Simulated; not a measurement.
# Al3TeO2: what a guessed cell relaxes into

Aim: relax a trial structure of Al3TeO2 and see where it ends.

Computed with an electronic-structure code (DFT PBE, scalar-relativistic, plane waves, PAW, unless a step's input says otherwise).

### 1 The starting structure

Symmetry: P4/mmm, No. 123, tetragonal system. The conventional cell has a = 3.488 Å, b = 3.488 Å, c = 8.258 Å, α = 90.00°, β = 90.00°, γ = 90.00°. Around Al (site symmetry 4mm) lie 1 Al at 1.94 Å and 1 O at 2.19 Å. Al (site symmetry 4/mmm) has 2 Al at 1.94 Å and 4 O at 2.47 Å as nearest neighbours. Te (site symmetry 4/mmm) is surrounded by 4 O at 2.47 Å. O (site symmetry 4/mmm) has 2 Al at 2.19 Å and 4 Te at 2.47 Å as nearest neighbours. O (site symmetry 4/mmm) has 4 Al at 2.47 Å as nearest neighbours.

As a file:

```
CELL_PARAMETERS angstrom
3.48751 0.00000 0.00000
0.00000 3.48751 0.00000
0.00000 0.00000 8.25784
ATOMIC_POSITIONS crystal
Al 0.00000 0.00000 0.73535
Al 0.00000 0.00000 0.26465
Al 0.00000 0.00000 0.50000
Te 0.50000 0.50000 0.00000
O 0.00000 0.00000 0.00000
O 0.50000 0.50000 0.50000
```

Recipe of the guess: random cell by space group and Wyckoff sites (P4/mmm, No. 123). The dimensions are guesses.

### 2 A first look at the guess

The input, input.yaml:

```yaml
crystal:
  lattice:
    - [3.48751498, 0.0, 0.0]
    - [0.0, 3.48751498, 0.0]
    - [0.0, 0.0, 8.25783774]
  atoms:
    - { symbol: Al, position: [0.0, 0.0, 0.73534731] }
    - { symbol: Al, position: [0.0, 0.0, 0.26465269] }
    - { symbol: Al, position: [0.0, 0.0, 0.5] }
    - { symbol: Te, position: [0.5, 0.5, 0.0] }
    - { symbol: O, position: [0.0, 0.0, 0.0] }
    - { symbol: O, position: [0.5, 0.5, 0.5] }
basis:
  ecutwfc: 420
kpoints:
  mp_grid: { grid: [6, 6, 2] }
hamiltonian:
  xc: pbe
scf:
  occupations: { method: gaussian, width: 0.1 }
  lower_state_search: "off"
output:
  forces: true
  stress: true
  eigenvalues: true
```

On the command line:

```sh
dft run input.yaml --threads 1 --pin off --max-ram 2048MiB --backend cpu --events-out ev --progress --plain --runs-dir out
```

Output, shortened:

```text
[...]
SCF converged after 8 iterations
Free energy (F): -9718.134127 eV
[...]
E sigma→0 (E₀):  -9718.124610 eV
Entropy (-TS):   -0.019034 eV (-3.172 meV/atom)
Fermi energy:    8.204154 eV
[...]
--- Forces (eV/Å), atoms counted from 1 ---
  atom   1  Al     0.00000000     0.00000000    11.18077202
  atom   2  Al     0.00000000     0.00000000   -11.18077202
  atom   3  Al    -0.00000000     0.00000000     0.00000000
  atom   4  Te     0.00000000    -0.00000000     0.00000000
  atom   5  O      0.00000000     0.00000000     0.00000000
  atom   6  O      0.00000000    -0.00000000     0.00000000
[...]
--- Stress (GPa, compression-positive) ---
       -4.222210       0.000000       0.000000
        0.000000      -4.222210       0.000000
        0.000000       0.000000      55.097588
  P = ⅓ Tr σ = 15.5511 GPa (155.511 kbar)
--- Band table (eV; the first three rows and the last of 20) ---
  k-point 0: bands = ["-30.1024", "-30.0673", "-29.9212", "-29.9212", "-29.8732", "-12.1626", "-9.2092", "-3.2239", "-0.6469", "1.1164", "2.1352", "2.1352", "2.8275", "5.1448", "5.1448", "6.1820", "6.9932", "7.5082", "10.4102", "10.4102", "11.4547", "11.8126", "11.8126", "12.6264", "12.6264"]
[...]
```

Run time: 2.5 s. Hardware: 1 thread of Arm Neoverse V2, shared host; peak memory 0.35 GiB.

From the probe: pressure 15.6 GPa, largest force 11.18 eV/Å, gap on this mesh none (metal). A guess like this is first relaxed loosely on the coarse mesh.

### 3 Coarse relaxation

Edit input.yaml of step 2 so:

```diff
@@ -25 +25,6 @@
   eigenvalues: true
+relax:
+  adjacent_minimum: "off"
+  f_tol: 0.04
+  max_steps: 70
+  cell: { stress_tol: 0.4 }
```

On the command line:

```sh
dft run input.yaml --threads 1 --pin off --max-ram 2048MiB --backend cpu --events-out ev --progress --plain --runs-dir out
```

Output:

```text
Warning: RAYON_NUM_THREADS=1 ignored (pool sized by the plan → 1); use --threads N
Engine: dft, aarch64-unknown-linux-gnu
Pseudopotentials: kind: paw
Pseudopotential: Al, paw, valence charge 3, recommended cutoff 420 eV (normal), Al.paw
Pseudopotential: Te, paw, valence charge 16, recommended cutoff 420 eV (normal), Te.paw
Pseudopotential: O, paw, valence charge 6, recommended cutoff 420 eV (normal), O.paw
Functional definition: PBE
  parameter kappa = 0.804
  parameter beta = 0.06672455060314922
  exchange = pbe_x(kappa = kappa, mu = beta*pi^2/3)
  correlation = pbe_c(beta = beta)
Crystal: 6 atoms, lattice volume = 100.438 Å³
Basis set: ecut = 420 eV, 1935 PW (Γ), exchange–correlation on 48×48×120 points (8 copies of the dense FFT grid, shifted against one another)
Bands: 25, of which v1, the nominal top of the filled ones, is band 19 counted from 1 (18 counted from 0)
Symmetry: 16 space group operations
Space group: P4/mmm (ITA 123), of the structure as read, at distance tolerance 4.6e-5 Å
k-points: 20 of 72
Non-local potential: Al, projectors of the file, l = 0: 2, l = 1: 2, l = 2: 1
Non-local potential: Te, projectors of the file, l = 0: 2, l = 1: 2, l = 2: 2, l = 3: 2
Non-local potential: O, projectors of the file, l = 0: 2, l = 1: 2, l = 2: 1
PAW form: soft (Blöchl's): semilocal exchange-correlation on the pseudo side does not see the compensation charge
PAW one-centre angular grid: Al, 110 points (default); XC on 64 Gauss nodes
PAW one-centre angular grid: Te, 590 points (default); XC on 64 Gauss nodes
PAW one-centre angular grid: O, 110 points (default); XC on 64 Gauss nodes
Initial density: superposition of atomic densities (neutral atoms: chi_scale 0, normalization atom), corrected by the library's trained network
Initial wavefunctions: pseudopotential atomic-orbital guess
Functional: x = pbe(κ = 0.804, μ = 0.2195149727645171), c = pbe(β = 0.06672455060314922)
SCF iter   1: F=—  HF=-9718.144689 eV  |F-HF|=—  |Δ(HF+E_count)|=         —  Δρ=4.27e-3  dr2=9.76e-2  ethr=1.77e-3  ⟨swp⟩=7.3  Hψ=2663  notcnv=0
preconditioner: auto → Kerker (q_TF=auto, 2.310 Å⁻¹)  [metal: Δε(μ)=0.029 eV  Ē_g=8.081 eV  σ=0.100 eV  W_gap=0.16  n_scr=18 (ndim 8)  ℏωp=18.5 eV  f_vac=0.000  D(μ)=3.44/eV (n_scr^D=26)]
SCF iter   2: F=—  HF=-9718.139568 eV  |F-HF|=—  |Δ(HF+E_count)|=   5.12e-3  Δρ=2.70e-3  dr2=4.58e-2  ethr=2.64e-4  ⟨swp⟩=1.1  Hψ=663  notcnv=0
SCF iter   3: F=—  HF=-9718.134718 eV  |F-HF|=—  |Δ(HF+E_count)|=   4.85e-3  Δρ=9.39e-4  dr2=2.42e-3  ethr=1.24e-4  ⟨swp⟩=1.6  Hψ=485  notcnv=0
SCF iter   4: F=—  HF=-9718.134330 eV  |F-HF|=—  |Δ(HF+E_count)|=   3.88e-4  Δρ=4.90e-4  dr2=3.64e-4  ethr=6.54e-6  ⟨swp⟩=2.6  Hψ=859  notcnv=0
SCF iter   5: F=—  HF=-9718.134275 eV  |F-HF|=—  |Δ(HF+E_count)|=   5.49e-5  Δρ=1.64e-4  dr2=5.38e-5  ethr=9.85e-7  ⟨swp⟩=2.3  Hψ=832  notcnv=0
SCF iter   6: F=—  HF=-9718.134128 eV  |F-HF|=—  |Δ(HF+E_count)|=   1.47e-4  Δρ=5.40e-5  dr2=4.26e-6  ethr=1.45e-7  ⟨swp⟩=2.5  Hψ=716  notcnv=0
SCF iter   7: F=—  HF=-9718.134127 eV  |F-HF|=—  |Δ(HF+E_count)|=   1.08e-6  Δρ=1.10e-5  dr2=2.30e-7  ethr=1.15e-8  ⟨swp⟩=2.0  Hψ=841  notcnv=0
SCF iter   8: F=-9718.134127 eV  HF=-9718.134127 eV  |F-HF|=1.80e-8  |Δ(HF+E_count)|=   2.22e-8  Δρ=3.83e-6  dr2=2.41e-8  ethr=2.70e-10  ⟨swp⟩=9.7  Hψ=2279  notcnv=0
SCF 1 converged in 8 iterations: F = -9718.134127 eV  dr2 = 2.41e-8
relax step   1: F+E_penalty+E_count = -9718.13412719 eV  Δ(F+E_penalty+E_count) = +0.000e0 eV  max|allowed force component| = 1.118e1 eV/Å  Δτ_max = 0.0000 Å  P = +15.551 GPa  Ω = 100.438 Å³  (8 SCF iters, dr2 threshold 1.00e-7 eV, accepted)
Crystal: 6 atoms, lattice volume = 102.674 Å³
Basis set: ecut = 420 eV, 2025 PW (Γ), exchange–correlation on 48×48×120 points (8 copies of the dense FFT grid, shifted against one another)
Initial density: handed on by an earlier stage of this run
Initial wavefunctions: those handed on with the density
SCF iter   1: F=—  HF=-9722.110420 eV  |F-HF|=—  |Δ(HF+E_count)|=         —  Δρ=2.22e-2  dr2=1.70e0  ethr=3.10e-3  ⟨swp⟩=7.0  Hψ=2484  notcnv=0
preconditioner: auto → Kerker (q_TF=auto, 2.302 Å⁻¹)  [metal: Δε(μ)=0.050 eV  Ē_g=8.256 eV  σ=0.100 eV  W_gap=0.28  n_scr=18 (ndim 8)  ℏωp=18.3 eV  f_vac=0.000  D(μ)=2.92/eV (n_scr^D=18)]
SCF iter   2: F=—  HF=-9721.951069 eV  |F-HF|=—  |Δ(HF+E_count)|=   1.59e-1  Δρ=1.16e-2  dr2=7.05e-1  ethr=3.10e-3  ⟨swp⟩=1.4  Hψ=677  notcnv=0  defer=8
SCF iter   3: F=—  HF=-9721.858704 eV  |F-HF|=—  |Δ(HF+E_count)|=   9.24e-2  Δρ=2.21e-3  dr2=4.92e-2  ethr=1.91e-3  ⟨swp⟩=2.2  Hψ=597  notcnv=0  defer=15
SCF iter   4: F=—  HF=-9721.852409 eV  |F-HF|=—  |Δ(HF+E_count)|=   6.29e-3  Δρ=1.07e-3  dr2=4.15e-3  ethr=1.33e-4  ⟨swp⟩=1.4  Hψ=667  notcnv=0  defer=26
SCF iter   5: F=—  HF=-9721.851924 eV  |F-HF|=—  |Δ(HF+E_count)|=   4.85e-4  Δρ=3.56e-4  dr2=2.64e-4  ethr=1.12e-5  ⟨swp⟩=2.1  Hψ=672  notcnv=0  defer=26
SCF iter   6: F=—  HF=-9721.851628 eV  |F-HF|=—  |Δ(HF+E_count)|=   2.96e-4  Δρ=1.07e-4  dr2=1.82e-5  ethr=7.14e-7  ⟨swp⟩=2.1  Hψ=833  notcnv=0  defer=26
SCF iter   7: F=—  HF=-9721.851625 eV  |F-HF|=—  |Δ(HF+E_count)|=   3.05e-6  Δρ=3.23e-5  dr2=1.95e-6  ethr=4.93e-8  ⟨swp⟩=2.0  Hψ=830  notcnv=0  defer=26
SCF iter   8: F=-9721.851625 eV  HF=-9721.851625 eV  |F-HF|=4.37e-8  |Δ(HF+E_count)|=   2.46e-7  Δρ=7.86e-6  dr2=7.55e-8  ethr=1.62e-9  ⟨swp⟩=9.6  Hψ=2309  notcnv=0
SCF 2 converged in 8 iterations: F = -9721.851625 eV  dr2 = 7.55e-8
relax step   2: F+E_penalty+E_count = -9721.85162451 eV  Δ(F+E_penalty+E_count) = -3.717e0 eV  max|allowed force component| = 4.383e0 eV/Å  Δτ_max = 0.1952 Å  P = +4.905 GPa  Ω = 102.674 Å³  energy of the carried Pulay correction = -3.781e-3 eV  (8 SCF iters, dr2 threshold 6.00e-7 eV, accepted)
Crystal: 6 atoms, lattice volume = 100.628 Å³
Basis set: ecut = 420 eV, 1945 PW (Γ), exchange–correlation on 48×48×120 points (8 copies of the dense FFT grid, shifted against one another)
iter 1 solved again at ethr=2.16e-3 eV; its pass at ethr=3.10e-3 eV (dr2=7.98e-1 eV) is discarded
SCF iter   1: F=—  HF=-9722.925602 eV  |F-HF|=—  |Δ(HF+E_count)|=         —  Δρ=1.70e-2  dr2=7.99e-1  ethr=2.16e-3  ⟨swp⟩=1.0  Hψ=2841  notcnv=0
preconditioner: auto → Kerker (q_TF=auto, 2.309 Å⁻¹)  [metal: Δε(μ)=0.029 eV  Ē_g=8.563 eV  σ=0.100 eV  W_gap=0.16  n_scr=18 (ndim 8)  ℏωp=18.5 eV  f_vac=0.000  D(μ)=3.17/eV (n_scr^D=26)]
SCF iter   2: F=—  HF=-9722.858613 eV  |F-HF|=—  |Δ(HF+E_count)|=   6.70e-2  Δρ=8.61e-3  dr2=3.06e-1  ethr=2.16e-3  ⟨swp⟩=1.6  Hψ=534  notcnv=0
SCF iter   3: F=—  HF=-9722.821317 eV  |F-HF|=—  |Δ(HF+E_count)|=   3.73e-2  Δρ=1.51e-3  dr2=2.57e-2  ethr=8.28e-4  ⟨swp⟩=2.0  Hψ=657  notcnv=0  defer=6
SCF iter   4: F=—  HF=-9722.818144 eV  |F-HF|=—  |Δ(HF+E_count)|=   3.17e-3  Δρ=7.12e-4  dr2=1.73e-3  ethr=6.94e-5  ⟨swp⟩=1.2  Hψ=582  notcnv=0  defer=6
SCF iter   5: F=—  HF=-9722.817895 eV  |F-HF|=—  |Δ(HF+E_count)|=   2.49e-4  Δρ=2.11e-4  dr2=1.44e-4  ethr=4.69e-6  ⟨swp⟩=2.0  Hψ=648  notcnv=0  defer=6
SCF iter   6: F=—  HF=-9722.817787 eV  |F-HF|=—  |Δ(HF+E_count)|=   1.09e-4  Δρ=7.27e-5  dr2=7.87e-6  ethr=3.89e-7  ⟨swp⟩=2.3  Hψ=728  notcnv=0  defer=6
SCF iter   7: F=—  HF=-9722.817785 eV  |F-HF|=—  |Δ(HF+E_count)|=   1.61e-6  Δρ=1.81e-5  dr2=6.84e-7  ethr=2.13e-8  ⟨swp⟩=2.0  Hψ=833  notcnv=0  defer=6
SCF iter   8: F=-9722.817785 eV  HF=-9722.817785 eV  |F-HF|=9.69e-9  |Δ(HF+E_count)|=   1.05e-7  Δρ=4.52e-6  dr2=2.70e-8  ethr=1.62e-9  ⟨swp⟩=8.2  Hψ=2195  notcnv=0
SCF 3 converged in 8 iterations: F = -9722.817785 eV  dr2 = 2.70e-8
relax step   3: F+E_penalty+E_count = -9722.81778486 eV  Δ(F+E_penalty+E_count) = -9.662e-1 eV  max|allowed force component| = 1.386e0 eV/Å  Δτ_max = 0.1494 Å  P = +5.416 GPa  Ω = 100.628 Å³  energy of the carried Pulay correction = -3.246e-4 eV  (8 SCF iters, dr2 threshold 6.00e-7 eV, accepted)
[... from here on, the SCF cycles and remarks between the steps are left out ...]
relax step   4: F+E_penalty+E_count = -9723.05760673 eV  Δ(F+E_penalty+E_count) = -2.398e-1 eV  max|allowed force component| = 4.185e-1 eV/Å  Δτ_max = 0.0741 Å  P = -0.058 GPa  Ω = 107.941 Å³  energy of the carried Pulay correction = -1.237e-2 eV  (7 SCF iters, dr2 threshold 6.00e-7 eV, accepted)
relax step   5: F+E_penalty+E_count = -9723.08242784 eV  Δ(F+E_penalty+E_count) = -2.482e-2 eV  max|allowed force component| = 4.586e-2 eV/Å  Δτ_max = 0.0256 Å  P = +0.469 GPa  Ω = 107.445 Å³  energy of the carried Pulay correction = -1.157e-2 eV  (6 SCF iters, dr2 threshold 6.00e-7 eV, accepted)
relax step   6: F+E_penalty+E_count = -9723.09336453 eV  Δ(F+E_penalty+E_count) = -1.094e-2 eV  max|allowed force component| = 1.046e-1 eV/Å  Δτ_max = 0.0021 Å  P = +0.152 GPa  Ω = 107.424 Å³  energy of the carried Pulay correction = -1.154e-2 eV  (6 SCF iters, dr2 threshold 6.00e-7 eV, accepted)
relax step   7: F+E_penalty+E_count = -9723.10523713 eV  Δ(F+E_penalty+E_count) = -1.187e-2 eV  max|allowed force component| = 1.155e-2 eV/Å  Δτ_max = 0.0180 Å  P = +0.033 GPa  Ω = 106.297 Å³  energy of the carried Pulay correction = -9.732e-3 eV  (6 SCF iters, dr2 threshold 6.00e-7 eV, accepted)
relax step   8: F+E_penalty+E_count = -9723.13973083 eV  Δ(F+E_penalty+E_count) = -3.449e-2 eV  max|allowed force component| = 8.389e-4 eV/Å  Δτ_max = 0.0000 Å  P = +0.454 GPa  Ω = 106.297 Å³  stress off target by 1.20e0 GPa  SCF on the basis re-selected at this cell (its energy is not comparable with the rows above)  (6 SCF iters)
relax step   9: F+E_penalty+E_count = -9723.14467621 eV  Δ(F+E_penalty+E_count) = -4.945e-3 eV  max|allowed force component| = 3.466e-3 eV/Å  Δτ_max = 0.0045 Å  P = +0.230 GPa  Ω = 106.176 Å³  energy of the carried Pulay correction = +1.085e-4 eV  (6 SCF iters, dr2 threshold 6.00e-7 eV, accepted)
relax step  10: F+E_penalty+E_count = -9723.14492139 eV  Δ(F+E_penalty+E_count) = -2.452e-4 eV  max|allowed force component| = 1.171e-3 eV/Å  Δτ_max = 0.0012 Å  P = -0.044 GPa  Ω = 106.419 Å³  energy of the carried Pulay correction = -3.136e-4 eV  (6 SCF iters, dr2 threshold 5.51e-7 eV, accepted)
iter 1 solved again at ethr=1.78e-7 eV; its pass at ethr=3.10e-3 eV (dr2=6.60e-5 eV) is discarded
SCF iter   1: F=—  HF=-9723.145155 eV  |F-HF|=—  |Δ(HF+E_count)|=         —  Δρ=1.09e-4  dr2=9.23e-7  ethr=1.78e-7  ⟨swp⟩=3.0  Hψ=3857  notcnv=0
preconditioner: auto → Kerker (q_TF=auto, 2.288 Å⁻¹)  [metal: Δε(μ)=0.042 eV  Ē_g=8.435 eV  σ=0.100 eV  W_gap=0.23  n_scr=18 (ndim 8)  ℏωp=18.0 eV  f_vac=0.000  D(μ)=3.23/eV (n_scr^D=26)]
SCF iter   2: F=—  HF=-9723.145348 eV  |F-HF|=—  |Δ(HF+E_count)|=   1.92e-4  Δρ=5.57e-5  dr2=2.31e-7  ethr=2.49e-9  ⟨swp⟩=2.0  Hψ=776  notcnv=0
SCF iter   3: F=—  HF=-9723.145365 eV  |F-HF|=—  |Δ(HF+E_count)|=   1.75e-5  Δρ=3.67e-6  dr2=4.28e-9  ethr=6.26e-10  ⟨swp⟩=2.0  Hψ=760  notcnv=0
iter 4 did not close the SCF: its close was put off for the readings that it lacked (scf_convergence_deferred on its scf_iter line)
SCF iter   4: F=-9723.145365 eV  HF=-9723.145365 eV  |F-HF|=5.82e-11  |Δ(HF+E_count)|=   3.88e-8  Δρ=8.76e-7  dr2=9.98e-10  ethr=1.16e-11  ⟨swp⟩=2.0  Hψ=751  notcnv=0
iter 5 did not close the SCF: its close was put off for the readings that it lacked (scf_convergence_deferred on its scf_iter line)
SCF iter   5: F=-9723.145365 eV  HF=-9723.145365 eV  |F-HF|=7.64e-11  |Δ(HF+E_count)|=  5.02e-10  Δρ=1.85e-7  dr2=1.23e-10  ethr=2.70e-12  ⟨swp⟩=2.5  Hψ=776  notcnv=0
SCF iter   6: F=-9723.145365 eV  HF=-9723.145365 eV  |F-HF|=1.64e-11  |Δ(HF+E_count)|=  1.82e-12  Δρ=1.12e-7  dr2=2.79e-11  ethr=1.00e-12  ⟨swp⟩=2.9  Hψ=1576  notcnv=0
SCF 11 converged in 6 iterations: F = -9723.145365 eV  dr2 = 2.79e-11
relax step  11: F+E_penalty+E_count = -9723.14536505 eV  Δ(F+E_penalty+E_count) = -4.437e-4 eV  max|allowed force component| = 1.573e-3 eV/Å  Δτ_max = 0.0000 Å  P = -0.037 GPa  Ω = 106.419 Å³  stress off target by 8.64e-2 GPa  SCF on the basis re-selected at this cell (its energy is not comparable with the rows above)  (6 SCF iters)
basis re-selected at this cell: Δ(F+E_penalty+E_count) = -4.437e-4 eV, ΔP = +0.007 GPa vs the last step (what re-selecting the basis moved, of the pressure what is left beyond the Pulay correction that the steps carried, after the strain that the cell walked since its last selection, with what the two solves' SCF thresholds leave and, on support functions, any second-order correction that the steps lacked; it is no measure of the basis error at this ecutwfc). This SCF's stress stands 8.64e-2 GPa from its target on what of the cell is left free (relax.cell.stress_tol is 4.00e-1 GPa) and its largest allowed force component is 1.57e-3 eV/Å (relax.f_tol is 4.00e-2 eV/Å): within both
SCF converged after 6 iterations
Free energy (F): -9723.145365 eV
Harris-Foulkes:  -9723.145365 eV  (|F-HF|=1.64e-11)
Internal energy: -9723.129235 eV  (E = F + TS)
E sigma→0 (E₀):  -9723.137300 eV
Entropy (-TS):   -0.016131 eV (-2.688 meV/atom)
Fermi energy:    7.572552 eV
--- Per-component energies (eV) ---
  E_band       = -294.718662
  E_kinetic    = 592.097369
  E_local      = -3616.850852  (includes V_loc(G=0)·N_el)
  E_nonlocal   = -184.133363
  E_hartree    = 1874.005535
  E_xc         = -388.183522
  E_vxc        = -375.548121  (∫ρ·V_xc dr)
  E_paw        = -6377.089480  (= ΣΔE_a)
  E_vpaw       = -458.299012  (= ΣTr[D̂ρ^β])
  E_aug_tail   = 0.004435  (compensation charges beyond the density's cutoff)
  E_ewald      = -1622.979358
  E_smearing   = -0.016131  (= −TS)
  E_closure    = -0.000000  (closes the sum)
  Σ components = -9723.145365   (vs F -9723.145365, Δ=0.00e0)
--- Forces (eV/Å), atoms counted from 1 ---
  atom   1  Al     0.00000000     0.00000000     0.00157323
  atom   2  Al     0.00000000     0.00000000    -0.00157323
  atom   3  Al    -0.00000000    -0.00000000     0.00000000
  atom   4  Te    -0.00000000     0.00000000     0.00000000
  atom   5  O     -0.00000000     0.00000000     0.00000000
  atom   6  O      0.00000000    -0.00000000     0.00000000
  max |Σ_I F_I| component: 5.97e-30 eV/Å
--- Stress (GPa, compression-positive) ---
       -0.086386       0.000000       0.000000
        0.000000      -0.086386       0.000000
        0.000000       0.000000       0.062015
  P = ⅓ Tr σ = -0.0369 GPa (-0.369 kbar)
--- Band table (eV; the first three rows and the last of 20) ---
  k-point 0: bands = ["-30.8923", "-30.8542", "-30.7216", "-30.7216", "-30.6850", "-14.0465", "-9.6855", "-4.1619", "-2.2350", "0.5122", "0.5122", "1.8233", "2.3486", "4.8031", "4.8396", "4.8396", "5.8298", "7.1755", "9.8691", "9.8691", "10.4407", "11.7533", "11.7533", "11.9817", "12.9063"]
  k-point 1: bands = ["-30.8923", "-30.8542", "-30.7216", "-30.7216", "-30.6850", "-14.0465", "-9.6857", "-4.1637", "-2.2255", "0.5122", "0.5122", "1.8573", "2.2985", "4.6198", "4.8392", "4.8392", "5.7196", "8.7230", "9.2600", "9.8631", "9.8631", "10.4567", "11.7901", "11.7901", "12.9050"]
  k-point 2: bands = ["-30.8865", "-30.8571", "-30.7238", "-30.7214", "-30.6820", "-13.9290", "-9.6210", "-4.6903", "-1.9709", "0.7467", "0.8473", "1.8878", "2.5157", "4.2736", "4.6643", "4.9185", "6.7191", "6.7781", "8.0075", "9.2824", "10.1534", "11.1682", "11.6743", "12.0275", "12.2662"]
  k-point 19: bands = ["-30.8823", "-30.8444", "-30.7294", "-30.7294", "-30.6636", "-13.1475", "-9.2293", "-3.7104", "-1.8901", "-1.8901", "-0.2921", "3.0117", "3.0117", "4.4863", "4.8175", "5.7198", "5.7217", "6.7445", "6.7445", "7.3752", "7.3752", "10.1413", "10.1413", "10.1598", "10.8281"]
--- Relaxed structure (9 steps of the walk, 9 accepted, 2 SCFs on fresh bases) ---
  F+E_penalty+E_count = -9723.14536505 eV   max|allowed force component| = 1.573e-3 eV/Å   (the final SCF, on the basis selected at the relaxed cell)
  cell:  # Å, volume = 106.4193 Å³
    - [3.3965181096145223, -1.0114748869890623e-33, 0.0]
    - [-8.669784745620535e-34, 3.3965181096145223, 0.0]
    - [0.0, 0.0, 9.224704347100348]
  atoms:
    - { symbol: Al, position: [3.703142402282728e-36, 8.988209714278458e-39, 0.7865442735032802] }
    - { symbol: Al, position: [2.948132786283336e-36, -3.1458733999974632e-37, 0.21345572649671993] }
    - { symbol: Al, position: [4.673869051424802e-37, 2.2470524285696167e-37, 0.5] }
    - { symbol: Te, position: [0.5, 0.5, -2.6258742460723256e-19] }
    - { symbol: O, position: [1.869547620569921e-36, 6.291746799994939e-38, -2.6258742460723256e-19] }
    - { symbol: O, position: [0.5, 0.5, 0.5] }
```

Run time: 30 s. Hardware: 1 thread of Arm Neoverse V2, shared host; peak memory 0.37 GiB.

Relaxation path:

| step | E - E(step 1) (eV/cell) | largest force component (eV/Å) | pressure (GPa) | volume (Å³) |
| --- | --- | --- | --- | --- |
| 1 | 0.0000 | 11.1808 | 15.55 | 100.44 |
| 2 | -3.7175 | 4.3832 | 4.90 | 102.67 |
| 3 | -4.6837 | 1.3863 | 5.42 | 100.63 |
| 4 | -4.9235 | 0.4185 | -0.06 | 107.94 |
| 5 | -4.9483 | 0.0459 | 0.47 | 107.44 |
| 6 | -4.9592 | 0.1046 | 0.15 | 107.42 |
| 7 | -4.9711 | 0.0116 | 0.03 | 106.30 |
| 8 | -5.0056 | 0.0008 | 0.45 | 106.30 |
| 9 | -5.0105 | 0.0035 | 0.23 | 106.18 |
| 10 | -5.0108 | 0.0012 | -0.04 | 106.42 |
| 11 | -5.0112 | 0.0016 | -0.04 | 106.42 |

Step 1 is the start. Steps 8, 11 each repeat the geometry before them on a plane-wave basis chosen anew, so the energy can jump there without any move.

|  | before | after | change |
| --- | --- | --- | --- |
| a (Å) | 3.488 | 3.397 | -2.6 % |
| b (Å) | 3.488 | 3.397 | -2.6 % |
| c (Å) | 8.258 | 9.225 | +11.7 % |
| volume (Å³/atom) | 16.74 | 17.74 | +6.0 % |
| shortest distance (Å) | 1.943 | 1.969 | +1.3 % |
| space group (0.01 Å) | P4/mmm | P4/mmm | same |

Forces and stress were held to the start's 16 operations: a distortion of lower symmetry was not tested.

(Continued in part 2 of 2.)
